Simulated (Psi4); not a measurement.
# BHLYP/cc-pVDZ run of SiCNClF2 (SMILES N#C[Si](F)(F)Cl)

What is the vertical ionisation energy of SiCNClF2 at BHLYP/cc-pVDZ? 

Program for the calculation: Psi4 1.11.

11 further runs of the same task are left out: 10 that didn't finish, 1 set aside as unsound or not needed.

## 1. The system as given

SiCNClF2 has 6 atoms, charge 0, and is taken as a singlet. As SMILES, `N#C[Si](F)(F)Cl`. Geometry: relaxed at PBE0-D4/def2-TZVP.

Bond lengths: N1–C2 1.150 Å, C2–Si3 1.827 Å, Si3–F4 1.567 Å, Si3–F5 1.567 Å, Si3–Cl6 1.998 Å. Angles: N1–C2–Si3 179.1°, C2–Si3–F4 108.2°, C2–Si3–F5 108.2°, C2–Si3–Cl6 110.3°, F4–Si3–F5 108.8°, F4–Si3–Cl6 110.6°, F5–Si3–Cl6 110.6°.

## 2. Energy and gradient at BHLYP/cc-pVDZ

input.in

```
memory 2.2 GB

molecule {
  0 1
  N      1.925400    -1.092200     1.077400
  C      1.030100    -0.609300     0.540000
  Si    -0.394400     0.176700    -0.290300
  F     -1.487900    -0.920300    -0.527700
  F      0.087600     0.719200    -1.679000
  Cl    -1.118900     1.661900     0.833400
  symmetry c1
  no_reorient
  no_com
}

set reference rks
set puream true
set e_convergence 1e-09
set d_convergence 1e-08
set scf_type pk
set dft_radial_points 99
set dft_spherical_points 590

e_tot, wfn = gradient('bhhlyp/cc-pVDZ', return_wfn=True)
```

Command:

```bash
psi4 -n 1 input.in input.out
```

input.out:

```text
[...]
  Running in c1 symmetry.
[...]
  Nuclear repulsion =  351.977762816507550
[...]
  Multiplicity = 1
[...]
  Nalpha       = 31
  Nbeta        = 31
[...]
    Number of basis functions: 92
[...]
   @RKS iter   1: -1042.15014716351175   -6.16183e-01   6.13131e-03 DIIS/ADIIS
[...]
   @RKS iter  11: -1042.27979851756686   -1.20508e-11   8.12636e-09 DIIS
[...]
    Orbital Energies [Eh]
    ---------------------
    Doubly Occupied:
       1A   -102.851394     2A    -67.344499     3A    -25.366285
       4A    -25.366247     5A    -14.863835     6A    -10.653844
       7A     -9.932180     8A     -7.581486     9A     -7.576381
      10A     -7.576368    11A     -5.788039    12A     -4.053677
      13A     -4.052815    14A     -4.051137    15A     -1.424013
      16A     -1.403051    17A     -1.071976    18A     -0.999249
      19A     -0.739442    20A     -0.652554    21A     -0.637094
      22A     -0.612071    23A     -0.575288    24A     -0.575053
      25A     -0.559773    26A     -0.519336    27A     -0.474813
      28A     -0.453493    29A     -0.446515    30A     -0.436225
      31A     -0.429231
[...]
  @RKS Final Energy: -1042.27979851756686
   => Energetics <=
    Nuclear Repulsion Energy =            351.9777628165075498
    One-Electron Energy =               -2139.9278527623832815
    Two-Electron Energy =                 788.1539065808450459
    DFT Exchange-Correlation Energy =     -42.4836151525360748
    Empirical Dispersion Energy =           0.0000000000000000
    VV10 Nonlocal Energy =                  0.0000000000000000
    Total Energy =                      -1042.2797985175668600
[...]
 Multipole Moments:
 ------------------------------------------------------------------------------------
     Multipole            Electronic (a.u.)      Nuclear  (a.u.)        Total (a.u.)
 ------------------------------------------------------------------------------------
 L = 1.  Multiply by 2.5417464519 to convert [e a0] to [Debye]
 Dipole X            :         32.4961943          -33.0460187           -0.5498244
 Dipole Y            :        -32.8281901           33.2875257            0.4593356
 Dipole Z            :         -2.0360511            1.9371583           -0.0988928
 Magnitude           :                                                    0.7232398
[...]
  -Total Gradient:
     Atom            X                  Y                   Z
    ------   -----------------  -----------------  -----------------
       1        0.003687635266    -0.001959126765     0.002250759512
       2       -0.006754726285     0.003752779877    -0.003880698785
       3       -0.014368717923    -0.004804150912    -0.026720693521
       4        0.022800451553     0.022289510233     0.005053384324
       5       -0.009566106364    -0.011392428071     0.028772120753
       6        0.004182799689    -0.007856859653    -0.005458069209
[...]
```

Wall time 38 s (1 thread of Intel Xeon 6975P-C (Granite Rapids), shared host); peak memory 1.1 GiB.

## 3. The doublet cation: the energy at UBHLYP/cc-pVDZ

calc.dat

```
memory 2.2 GB

molecule {
  1 2
  N      1.925400    -1.092200     1.077400
  C      1.030100    -0.609300     0.540000
  Si    -0.394400     0.176700    -0.290300
  F     -1.487900    -0.920300    -0.527700
  F      0.087600     0.719200    -1.679000
  Cl    -1.118900     1.661900     0.833400
  units angstrom
  symmetry c1
}

set globals {
  basis                cc-pVDZ
  reference            uks
  puream               true
  e_convergence        1e-09
  d_convergence        1e-08
  scf_type             pk
  dft_radial_points    99
  dft_spherical_points 590
  maxiter              100
}

result, w = energy("bhhlyp", return_wfn=True)
```

Command:

```bash
psi4 -n 1 calc.dat calc.out
```

calc.out:

```text
[...]
  Running in c1 symmetry.
[...]
  Nuclear repulsion =  351.977762816507550
[...]
  Multiplicity = 2
[...]
  Nalpha       = 31
  Nbeta        = 30
[...]
    Number of basis functions: 92
[...]
   @UKS iter   1: -1041.60288239655551   -6.89178e-02   6.72111e-03 DIIS/ADIIS
[...]
   @UKS iter  23: -1041.80326110066812   -4.32010e-11   9.64161e-09 DIIS
[...]
   @S^2 Observed:                7.762025208E-01
[...]
    Orbital Energies [Eh]
    ---------------------
    Alpha Occupied:
       1A   -103.138924     2A    -67.565889     3A    -25.558331
       4A    -25.558294     5A    -15.166294     6A    -10.952186
       7A    -10.216649     8A     -7.871044     9A     -7.862710
      10A     -7.857640    11A     -6.009430    12A     -4.274337
      13A     -4.274271    14A     -4.273281    15A     -1.613138
      16A     -1.591501    17A     -1.382636    18A     -1.273056
      19A     -0.972759    20A     -0.862881    21A     -0.824302
      22A     -0.819149    23A     -0.777347    24A     -0.764971
      25A     -0.764216    26A     -0.747511    27A     -0.743404
      28A     -0.730201    29A     -0.719662    30A     -0.715164
      31A     -0.691094
[...]
  @UKS Final Energy: -1041.80326110066812
   => Energetics <=
    Nuclear Repulsion Energy =            351.9777628165075498
    One-Electron Energy =               -2125.1157704718361856
    Two-Electron Energy =                 773.6138456469836910
    DFT Exchange-Correlation Energy =     -42.2790990923231931
    Empirical Dispersion Energy =           0.0000000000000000
    VV10 Nonlocal Energy =                  0.0000000000000000
    Total Energy =                      -1041.8032611006681236
[...]
 Multipole Moments:
 ------------------------------------------------------------------------------------
     Multipole            Electronic (a.u.)      Nuclear  (a.u.)        Total (a.u.)
 ------------------------------------------------------------------------------------
 L = 1.  Multiply by 2.5417464519 to convert [e a0] to [Debye]
 Dipole X            :         -1.1525039            1.5101730            0.3576691
 Dipole Y            :          0.9544966           -0.5214814            0.4330152
 Dipole Z            :         -0.2183323            1.3238881            1.1055558
 Magnitude           :                                                    1.2400335
[...]
```

Wall time 27 s (1 thread of Intel Xeon 6975P-C (Granite Rapids), shared host); peak memory 1.1 GiB.

## 4. Results

At BHLYP/cc-pVDZ:

| quantity | value |
| --- | --- |
| singlet SiCNClF2: total energy | -1042.27980 Eh |
| singlet SiCNClF2: dipole moment | 1.84 D |
| singlet SiCNClF2: HOMO energy | -11.68 eV |
| singlet SiCNClF2: LUMO energy | -0.05 eV |
| singlet SiCNClF2: HOMO–LUMO gap | 11.63 eV |
| singlet SiCNClF2: largest force on an atom | 1.666 eV/Å |
| doublet cation: total energy | -1041.80326 Eh |
| doublet cation: HOMO energy (highest over α and β) | -17.38 eV |
| doublet cation: LUMO energy (lowest over α and β) | -14.26 eV |
| doublet cation: ⟨S²⟩ | 0.776 |
| vertical ionisation energy (to the doublet cation) | 12.967 eV |

What this shows: Removing an electron at fixed nuclei costs 12.97 eV (1251 kJ/mol). The largest force (singlet SiCNClF2) is 1.67 eV/Å: the shape isn't a stationary point for this species at this level. The negative HOMO energy of the first species, 11.68 eV, lies 1.29 eV below that difference.
